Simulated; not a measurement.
# Fe: a single-point run

The task is a single-point run on Fe. The structure is shown as the input types it.

Computed with an electronic-structure code (DFT, PBE, all-electron PAW with datasets made for the crystal, scalar-relativistic, unless a step's input says otherwise).

11 further runs of the same task are left out: 11 that didn't finish.

## Step 1: Starting point

The structure is triclinic, space group P-1 (No. 2). Conventional cell: a = 2.415 Å, b = 2.647 Å, c = 4.145 Å, α = 89.96°, β = 89.90°, γ = 63.01°. Around Fe (site symmetry 1) lie 12 Fe at 2.42 to 2.65 Å.

Coordinates:

```cif
data_structure
_symmetry_space_group_name_H-M 'P 1'
_symmetry_Int_Tables_number 1
_cell_length_a 2.4154
_cell_length_b 2.6470
_cell_length_c 4.1449
_cell_angle_alpha 89.956
_cell_angle_beta 89.900
_cell_angle_gamma 63.011
_cell_volume 23.61
loop_
_atom_site_label
_atom_site_type_symbol
_atom_site_fract_x
_atom_site_fract_y
_atom_site_fract_z
_atom_site_occupancy
Fe1 Fe 0.86300 0.77052 0.75000 1
Fe2 Fe 0.13700 0.22948 0.25000 1
```

## Step 2: Running it

input.yaml

```yaml
crystal:
  lattice:
    - [2.4153734936, 0.0, 0.0]
    - [1.2012560615, 2.3586740141, 0.0]
    - [0.0072576999, -0.0001609533, 4.1448941517]
  atoms:
    - { symbol: Fe, position: [0.86300463, 0.77051534, 0.7500009], spin: 3.0 }
    - { symbol: Fe, position: [0.13699537, 0.22948466, 0.2499991], spin: 3.0 }
magnetization:
  spin_polarized: true
kpoints:
  mp_grid: { grid: [19, 17, 10] }
scf:
  occupations: { method: fermi_dirac, width: 0.05 }
hamiltonian:
  xc: pbe
  pseudopotentials: { kind: all_electron, datasets: crystal }
output:
  forces: true
  stress: true
  eigenvalues: true
  efg: { contact_densities: true }
```

Launch:

```sh
dft run input.yaml --threads 1 --pin off --max-ram 3072MiB --backend cpu --events-out ev --progress --plain --runs-dir out
```

Q: Will this input give a usable result? If not, why, and what should change?

Nothing was computed: the input was turned down at the start. The line that matters: «memory limit exceeded: the `scf loop` phase needs 6.19 GiB against the run's memory maximum of 3.00 GiB; largest carriers: site augmentations 5.20 GiB, wavefunctions 0.37 GiB, unmodelled-tail allowance 0.28 GiB ...»

The memory limit is under what the program plans for this job. It asks for 6.19 GiB, and 3.00 GiB are there.

What to do: raise the memory limit.

Cost: the run behind this (2 atoms in its input) lasted 0.64 s of wall time on one thread of Arm Neoverse V1. The host was shared, and the program was a development build.
